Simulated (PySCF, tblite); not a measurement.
# C5H14SSeSi: geometry, infrared bands and NMR shifts

Aim: predict the infrared bands and NMR shifts of C5H14SSeSi (`CC[Se]C[C@@H](C)[SiH2]S`).

Computed with tblite 0.8.0 and PySCF 2.14.0, with density-fitted response routines of our own, on a single molecule in the gas phase. Atoms count from 0, in the outputs and in this text.

### Step 1. Starting geometry

22 atoms, charge 0, multiplicity 1; geometry from: force field or distance geometry start.

Bonds of the start (Å): C0–C1 1.53, C1–Se2 1.93, Se2–C3 1.95, C3–C4 1.50, C4–C5 1.52, C4–Si6 1.84, Si6–S7 2.15, C0–H8 1.10, C0–H9 1.10, C0–H10 1.10, C1–H11 1.13, C1–H12 1.08, C3–H13 1.13, C3–H14 1.11, C4–H15 1.13, C5–H16 1.09, C5–H17 1.13, C5–H18 1.12, Si6–H19 1.46, Si6–H20 1.47, S7–H21 1.41.

### Step 2. Optimising the geometry with GFN2-xTB

The job: settings as JSON, then the geometry in Å.

```
{"job": {"kind": "relax", "xc": "GFN2-xTB", "basis": "xTB"}, "charge": 0, "multiplicity": 1}
C      3.852000    -0.162800     0.275100
C      2.633100     0.625200    -0.216200
Se     1.390800    -0.590700    -1.051700
C     -0.126900    -0.978700     0.107600
C     -1.249800    -0.001400    -0.103000
C     -1.721500    -0.075100    -1.550700
Si    -2.723500    -0.255000     0.962800
S     -3.719500     1.635500     1.180400
H      3.550200    -0.940000     0.999400
H      4.354500    -0.572100    -0.609100
H      4.538000     0.531000     0.790200
H      2.112700     1.027600     0.707800
H      2.936900     1.463000    -0.822900
H     -0.482400    -1.992000    -0.239000
H      0.212200    -1.007900     1.160500
H     -0.866600     1.039300     0.107500
H     -0.996300     0.425000    -2.200800
H     -1.838900    -1.179100    -1.775000
H     -2.725700     0.412300    -1.540400
H     -3.653100    -1.214600     0.377700
H     -2.372500    -0.755700     2.303800
H     -3.114100     2.585800     0.333700
```

Started as:

```bash
> OMP_NUM_THREADS=1 python probes_run.py task.json out
```

The driver reads the jobs from task.json and runs them one after another.

The log of the run:

```text
step      E/eV     max force
  0    -707.06444    2.583
  1    -707.33431    1.023
  2    -707.44539    0.609
  3    -707.50210    0.656
  4    -707.55341    0.610
  5    -707.58504    0.349
  6    -707.60887    0.374
  7    -707.63157    0.429
  8    -707.65113    0.366
  9    -707.66593    0.233
 10    -707.67522    0.232
 11    -707.68172    0.179
 12    -707.68804    0.250
 13    -707.69414    0.237
 14    -707.69976    0.149
 15    -707.70464    0.156
 16    -707.70902    0.145
 17    -707.71323    0.166
 18    -707.71724    0.162
 19    -707.72122    0.132
 20    -707.72560    0.155
 21    -707.73036    0.208
 22    -707.73463    0.170
 23    -707.73782    0.141
 24    -707.74013    0.102
 25    -707.74201    0.104
 26    -707.74362    0.096
 27    -707.74489    0.080
 28    -707.74601    0.084
 29    -707.74732    0.083
 30    -707.74897    0.108
 31    -707.75070    0.113
 32    -707.75223    0.095
 33    -707.75362    0.081
 34    -707.75517    0.113
 35    -707.75695    0.121
 36    -707.75868    0.120
 37    -707.76004    0.102
 38    -707.76116    0.092
 39    -707.76233    0.095
 40    -707.76361    0.109
 41    -707.76490    0.098
 42    -707.76620    0.078
 43    -707.76760    0.079
 44    -707.76920    0.104
 45    -707.77104    0.116
 46    -707.77309    0.105
 47    -707.77516    0.096
 48    -707.77704    0.105
 49    -707.77869    0.093
 50    -707.78024    0.104
 51    -707.78171    0.092
 52    -707.78299    0.110
 53    -707.78378    0.120
 54    -707.78438    0.058
 55    -707.78501    0.051
 56    -707.78608    0.080
 57    -707.78684    0.084
 58    -707.78807    0.057
 59    -707.78886    0.056
 60    -707.78958    0.075
 61    -707.79043    0.089
 62    -707.79159    0.093
 63    -707.79287    0.083
 64    -707.79400    0.070
 65    -707.79491    0.072
 66    -707.79583    0.093
 67    -707.79696    0.087
 68    -707.79857    0.080
 69    -707.79953    0.056
 70    -707.80052    0.071
 71    -707.80152    0.075
 72    -707.80256    0.074
 73    -707.80327    0.052
 74    -707.80366    0.043
 75    -707.80399    0.048
 76    -707.80443    0.058
 77    -707.80498    0.056
 78    -707.80549    0.043
 79    -707.80585    0.037
 80    -707.80609    0.031
 81    -707.80634    0.033
 82    -707.80660    0.029
 83    -707.80683    0.044
 84    -707.80702    0.038
 85    -707.80718    0.027
 86    -707.80733    0.024
 87    -707.80749    0.032
 88    -707.80766    0.041
 89    -707.80784    0.033
 90    -707.80801    0.035
 91    -707.80820    0.033
 92    -707.80842    0.033
 93    -707.80865    0.041
 94    -707.80885    0.032
 95    -707.80902    0.034
 96    -707.80920    0.032
 97    -707.80945    0.051
 98    -707.80981    0.061
 99    -707.81024    0.056
100    -707.81058    0.036
101    -707.81083    0.037
102    -707.81107    0.046
103    -707.81141    0.053
104    -707.81189    0.066
105    -707.81242    0.062
106    -707.81287    0.042
107    -707.81323    0.040
108    -707.81358    0.040
109    -707.81396    0.047
110    -707.81439    0.040
111    -707.81487    0.054
112    -707.81549    0.063
113    -707.81633    0.094
114    -707.81758    0.118
115    -707.81871    0.097
116    -707.82014    0.084
117    -707.82062    0.079
118    -707.82120    0.056
119    -707.82184    0.050
120    -707.82258    0.077
121    -707.82346    0.077
122    -707.82427    0.069
123    -707.82512    0.068
124    -707.82596    0.062
125    -707.82704    0.068
126    -707.82814    0.053
127    -707.82919    0.052
128    -707.83005    0.058
129    -707.83074    0.050
130    -707.83121    0.056
131    -707.83171    0.063
132    -707.83239    0.058
133    -707.83288    0.045
134    -707.83321    0.035
135    -707.83349    0.042
136    -707.83384    0.047
137    -707.83426    0.048
138    -707.83468    0.040
139    -707.83510    0.051
140    -707.83555    0.055
141    -707.83605    0.047
142    -707.83651    0.044
143    -707.83681    0.030
144    -707.83698    0.031
145    -707.83715    0.023
146    -707.83728    0.017
147    -707.83736    0.016
148    -707.83744    0.020
149    -707.83752    0.021
150    -707.83762    0.024
151    -707.83775    0.024
152    -707.83789    0.027
153    -707.83804    0.028
154    -707.83820    0.023
155    -707.83835    0.022
156    -707.83850    0.023
157    -707.83862    0.027
158    -707.83873    0.028
159    -707.83882    0.025
160    -707.83890    0.019
161    -707.83896    0.017
162    -707.83901    0.018
163    -707.83906    0.015
164    -707.83909    0.014
165    -707.83913    0.014
166    -707.83919    0.018
167    -707.83926    0.022
168    -707.83935    0.021
169    -707.83944    0.021
170    -707.83952    0.020
171    -707.83959    0.019
172    -707.83965    0.017
173    -707.83970    0.017
174    -707.83974    0.014
175    -707.83979    0.014
176    -707.83984    0.016
177    -707.83988    0.017
178    -707.83993    0.015
179    -707.83999    0.022
180    -707.84007    0.026
181    -707.84018    0.030
182    -707.84031    0.033
183    -707.84044    0.028
184    -707.84054    0.044
185    -707.84065    0.022
186    -707.84073    0.024
187    -707.84082    0.020
188    -707.84088    0.018
189    -707.84093    0.014
190    -707.84096    0.014
191    -707.84099    0.014
192    -707.84101    0.019
193    -707.84103    0.017
194    -707.84105    0.008
```

Relaxation path: (not every step is listed)

| step | energy from step 0 (eV) | largest force (eV/Å) |
| --- | --- | --- |
| 0 | 0.0000 | 2.5830 |
| 1 | -0.2699 | 1.0230 |
| 2 | -0.3809 | 0.6086 |
| 3 | -0.4377 | 0.6560 |
| 4 | -0.4890 | 0.6101 |
| 5 | -0.5206 | 0.3492 |
| 6 | -0.5444 | 0.3736 |
| 7 | -0.5671 | 0.4295 |
| 8 | -0.5867 | 0.3661 |
| 26 | -0.6792 | 0.0956 |
| 44 | -0.7048 | 0.1041 |
| 62 | -0.7272 | 0.0927 |
| 80 | -0.7417 | 0.0305 |
| 98 | -0.7454 | 0.0610 |
| 116 | -0.7557 | 0.0843 |
| 134 | -0.7688 | 0.0351 |
| 152 | -0.7735 | 0.0267 |
| 170 | -0.7751 | 0.0196 |
| 188 | -0.7764 | 0.0184 |
| 189 | -0.7765 | 0.0140 |
| 190 | -0.7765 | 0.0136 |
| 191 | -0.7766 | 0.0140 |
| 192 | -0.7766 | 0.0190 |
| 193 | -0.7766 | 0.0175 |
| 194 | -0.7766 | 0.0081 |

Distances of close pairs at the start and the end, largest changes first:

| bond | before (Å) | after (Å) | change (Å) |
| --- | --- | --- | --- |
| S7–H21 | 1.409 | 1.325 | -0.084 |
| C4–Si6 | 1.836 | 1.908 | +0.072 |
| C1–Se2 | 1.929 | 1.976 | +0.047 |
| C5–H17 | 1.133 | 1.088 | -0.044 |
| C1–H11 | 1.134 | 1.092 | -0.042 |
| C3–H13 | 1.128 | 1.090 | -0.038 |
| Se2–C3 | 1.949 | 1.983 | +0.034 |
| C4–H15 | 1.129 | 1.098 | -0.031 |

The end geometry stands in the next job.

### Step 3. Harmonic vibrations with GFN2-xTB

The job: settings as JSON, then the geometry in Å.

```
{"job": {"kind": "ir", "xc": "GFN2-xTB", "basis": "xTB"}, "charge": 0, "multiplicity": 1}
C      3.322799    -0.147040     0.694610
C      2.529409     0.592005    -0.363645
Se     1.501585    -0.614061    -1.544406
C      0.005343    -1.012664    -0.306292
C     -1.077415     0.048797    -0.302962
C     -1.842142     0.041292    -1.622857
Si    -2.224580    -0.240984     1.194206
S     -3.761471     1.259770     1.232863
H      2.667249    -0.705046     1.360488
H      4.016022    -0.846112     0.232232
H      3.892927     0.561649     1.293182
H      1.813559     1.286700     0.080445
H      3.190655     1.146158    -1.031052
H     -0.395377    -1.973647    -0.629548
H      0.461188    -1.138872     0.676251
H     -0.596010     1.029167    -0.193791
H     -1.147220     0.162618    -2.455328
H     -2.368418    -0.901917    -1.757383
H     -2.570034     0.848819    -1.661987
H     -2.945617    -1.500145     1.091590
H     -1.455913    -0.140917     2.434662
H     -3.026950     2.263816     0.776304
```

The log of the run:

```text
mode    cm-1     km/mol
  1      24.5      0.90
  2      37.7      4.53
  3      50.6      0.23
  4      81.9      0.91
  5      87.9      7.31
  6      96.4     33.90
  7     163.8      0.22
  8     180.4      0.22
  9     193.1      2.39
 10     218.3      0.21
 11     236.5      0.20
 12     270.9      0.17
 13     299.4      4.33
 14     384.9      4.60
 15     482.7     71.14
 16     510.6     44.95
 17     533.9      9.98
 18     571.8      0.68
 19     593.8      7.71
 20     674.0    137.37
 21     709.7     55.12
 22     740.9      7.39
 23     758.2    287.98
 24     762.0    221.10
 25     804.3     16.28
 26     943.6     33.03
 27     986.1      6.17
 28    1001.4      7.48
 29    1005.7      3.34
 30    1054.0      8.24
 31    1068.6      1.28
 32    1120.4      9.22
 33    1169.0     10.52
 34    1204.0     17.17
 35    1222.2     11.86
 36    1229.7     27.50
 37    1251.0     41.06
 38    1302.1      6.09
 39    1406.2      5.63
 40    1418.3      8.37
 41    1431.0      0.89
 42    1438.0      1.11
 43    1491.2      3.80
 44    1493.3      1.41
 45    1494.2      5.53
 46    1498.3      2.80
 47    2267.2    250.04
 48    2342.7    168.00
 49    2459.8    109.46
 50    2893.2     32.31
 51    2950.4     19.52
 52    2963.3     19.11
 53    2977.1     24.20
 54    2981.2     11.90
 55    2990.5     38.53
 56    3015.8     43.50
 57    3024.5     26.52
 58    3026.1     26.83
 59    3032.5     24.43
 60    3038.7     15.38
```

The strongest bands and the atoms that carry them (share of the mass-weighted mode):

| cm⁻¹ | km/mol | atoms |
| --- | --- | --- |
| 483 | 71.1 | H20 31 %, H19 27 %, Si6 18 % |
| 674 | 137.4 | H21 45 %, H20 41 % |
| 710 | 55.1 | C4 33 %, H19 19 % |
| 758 | 288.0 | H21 32 %, H19 26 %, Si6 15 %, H20 14 % |
| 762 | 221.1 | H20 44 %, H19 38 % |
| 2267 | 250.0 | H20 96 % |
| 2343 | 168.0 | H19 96 % |
| 2460 | 109.5 | H21 96 % |

### Step 4. Nuclear shieldings: PBE0/pcSseg-1

Same as in step 3 but for these lines:

```diff
@@ -1,2 +1,2 @@
-{"job": {"kind": "ir", "xc": "GFN2-xTB", "basis": "xTB"}, "charge": 0, "multiplicity": 1}
+{"job": {"kind": "nmr", "xc": "PBE0", "basis": "pcSseg-1"}, "charge": 0, "multiplicity": 1}
 C      3.322799    -0.147040     0.694610
```

Method: GIAO PBE0/pcSseg-1 NMR shielding, non-relativistic, gas phase.

The log of the run:

```text
coarse grid: 80568 points
cycle   1  E = -3287.0630057113  dE = -5.165e-01  |g| = 7.708e-01  |ddm| = 4.214e+00
cycle   2  E = -3287.0622567728  dE =  7.489e-04  |g| = 5.839e-01  |ddm| = 9.057e-01
cycle   3  E = -3287.1179839475  dE = -5.573e-02  |g| = 1.408e-01  |ddm| = 5.803e-01
cycle   4  E = -3287.1225349684  dE = -4.551e-03  |g| = 3.992e-02  |ddm| = 1.762e-01
cycle   5  E = -3287.1229720794  dE = -4.371e-04  |g| = 1.015e-02  |ddm| = 5.592e-02
cycle   6  E = -3287.1229955908  dE = -2.351e-05  |g| = 1.827e-03  |ddm| = 1.202e-02
cycle   7  E = -3287.1229962374  dE = -6.465e-07  |g| = 8.283e-04  |ddm| = 2.336e-03
final grid: 168000 points
cycle   8  E = -3287.1229903466  dE =  7.396e-08  |g| = 1.212e-03  |ddm| = 3.335e-03
cycle   9  E = -3287.1229898127  dE =  5.339e-07  |g| = 1.853e-03  |ddm| = 2.882e-03
cycle  10  E = -3287.1229907389  dE = -9.262e-07  |g| = 9.256e-05  |ddm| = 1.752e-03
cycle  11  E = -3287.1229907412  dE = -2.289e-09  |g| = 1.254e-05  |ddm| = 1.319e-04
cycle  12  E = -3287.1229907413  dE = -4.002e-11  |g| = 5.758e-06  |ddm| = 1.846e-05
converged SCF energy = -3287.1229907413

GIAO shielding tensors (ppm)
atom      isotropic    diamagn.    paramagn.     s11        s22        s33       span
  0 C      168.386     246.576     -78.190    146.620    171.041    187.496     40.876
  1 C      157.770     249.024     -91.255    142.901    155.300    175.108     32.208
  2 Se    1488.519    2999.289   -1510.770   1154.126   1426.290   1885.139    731.013
  3 C      150.160     250.331    -100.171    133.480    147.094    169.906     36.426
  4 C      159.758     252.315     -92.557    141.621    161.084    176.568     34.947
  5 C      169.373     247.218     -77.845    156.365    166.229    185.525     29.160
  6 Si     374.032     880.018    -505.986    334.217    368.159    419.720     85.502
  7 S      769.287    1056.702    -287.415    659.582    715.041    933.238    273.656
  8 H       30.270      30.890      -0.620     24.938     30.935     34.938     10.000
  9 H       30.361      28.688       1.673     25.708     28.459     36.916     11.208
 10 H       30.252      27.564       2.688     24.957     26.868     38.931     13.973
 11 H       29.211      33.303      -4.092     22.663     29.986     34.983     12.320
 12 H       29.464      30.783      -1.319     22.592     27.934     37.867     15.276
 13 H       29.825      33.158      -3.333     23.117     30.077     36.280     13.163
 14 H       28.991      33.879      -4.888     21.000     31.733     34.242     13.242
 15 H       30.839      35.079      -4.241     25.353     33.017     34.146      8.792
 16 H       29.467      30.666      -1.199     22.962     30.988     34.451     11.489
 17 H       31.251      30.474       0.776     27.476     28.367     37.908     10.432
 18 H       30.294      30.232       0.063     24.471     29.677     36.735     12.264
 19 H       27.407      29.320      -1.912     23.651     26.224     32.347      8.697
 20 H       26.860      29.848      -2.988     21.904     26.709     31.967     10.062
 21 H       31.969      32.121      -0.152     23.520     30.046     42.341     18.820
```

Wall time 2.9 min (1 thread of Intel Xeon at 2.50GHz, shared host); peak memory 1.1 GiB.

Shifts follow as δ = σ(reference) − σ, with reference shieldings (ppm) from runs at the same level and on the same kind of geometry: 1H TMS 31.72, 13C TMS 186.9, 29Si TMS 349.2, 77Se Me2Se 1758, 33S CS2 504. The references are single molecules in the gas phase. Atoms listed in one row are averaged.

| atoms | environment | σ (ppm) | δ (ppm) |
| --- | --- | --- | --- |
| C3 | sp3 CH2 bonded to Se | 150.2 | 36.8 |
| C1 | sp3 CH2 bonded to Se | 157.8 | 29.2 |
| C4 | sp3 CH bonded to Si | 159.8 | 27.2 |
| C0 | methyl carbon | 168.4 | 18.5 |
| C5 | methyl carbon | 169.4 | 17.6 |
| H20 | hydrogen on a silicon bonded to C, S | 26.86 | 4.86 |
| H19 | hydrogen on a silicon bonded to C, S | 27.41 | 4.31 |
| H14 | hydrogen on an sp3 CH2 bonded to Se | 28.99 | 2.73 |
| H11 | hydrogen on an sp3 CH2 bonded to Se | 29.21 | 2.51 |
| H12 | hydrogen on an sp3 CH2 bonded to Se | 29.46 | 2.25 |
| H13 | hydrogen on an sp3 CH2 bonded to Se | 29.82 | 1.89 |
| H8, H9, H10 | hydrogen on a methyl carbon | 30.29 | 1.42 |
| H16, H17, H18 | hydrogen on a methyl carbon | 30.34 | 1.38 |
| H15 | hydrogen on an sp3 CH bonded to Si | 30.84 | 0.88 |
| H21 | hydrogen on a sulfur bonded to Si | 31.97 | -0.25 |
| Se2 | selenium bonded to 2 C | 1489 | 270 |
| Si6 | silicon bonded to C, S, 2 H | 374.0 | -24.9 |
| S7 | sulfur bonded to Si, H | 769 | -266 |

The run also stored atomic charges by several schemes (e):

| atoms | Mulliken | IAO | Hirshfeld | ESP fit |
| --- | --- | --- | --- | --- |
| C0 | -0.25 | -0.42 | -0.12 | -0.04 |
| C1 | -0.34 | -0.35 | -0.08 | -0.12 |
| Se2 | -0.09 | 0.09 | 0.04 | -0.14 |
| C3 | -0.28 | -0.36 | -0.08 | -0.63 |
| C4 | -0.57 | -0.36 | -0.11 | 0.04 |
| C5 | -0.21 | -0.42 | -0.13 | -0.30 |
| Si6 | 0.60 | 0.69 | 0.32 | 0.32 |
| S7 | -0.39 | -0.32 | -0.15 | -0.38 |

Mayer bond orders: C0–C1 1.02, C1–Se2 1.02, Se2–C3 1.02, C3–C4 0.98, C4–C5 1.03, C4–Si6 0.88, Si6–S7 1.00.

### Step 5. Outcome

| quantity | value |
| --- | --- |
| strongest single infrared mode (GFN2-xTB) | 758 cm⁻¹, 288 km/mol |
| zero-point energy (GFN2-xTB) | 108.2 kcal/mol |
| 13C shifts against TMS (PBE0/pcSseg-1) | 36.8, 29.2, 27.2, 18.5, 17.6 ppm |
| 1H shifts against TMS (PBE0/pcSseg-1, means over atoms taken as alike) | 4.86, 4.31, 2.73, 2.51, 2.25, 1.89, 1.42, 1.38, 0.88, -0.25 ppm |
| 77Se shifts against Me2Se (PBE0/pcSseg-1) | 270 ppm |
| 29Si shifts against TMS (PBE0/pcSseg-1) | -24.9 ppm |
| 33S shifts against CS2 (PBE0/pcSseg-1) | -266 ppm |

What this shows: The optimisation took 194 steps and gained 0.777 eV; among the close pairs (by a distance rule), S7–H21 changed most, from 1.409 to 1.325 Å. No mode is imaginary among the 60: a minimum at this level. Unscaled tight-binding wavenumbers are off by several per cent, some by more. Its intensities can rank the bands wrongly. At PBE0/pcSseg-1: The largest span, 731 ppm, is at Se2, where the paramagnetic term is -1511 ppm. Spin-orbit coupling is left out, which matters for shieldings and couplings at and beside the heavy atoms.
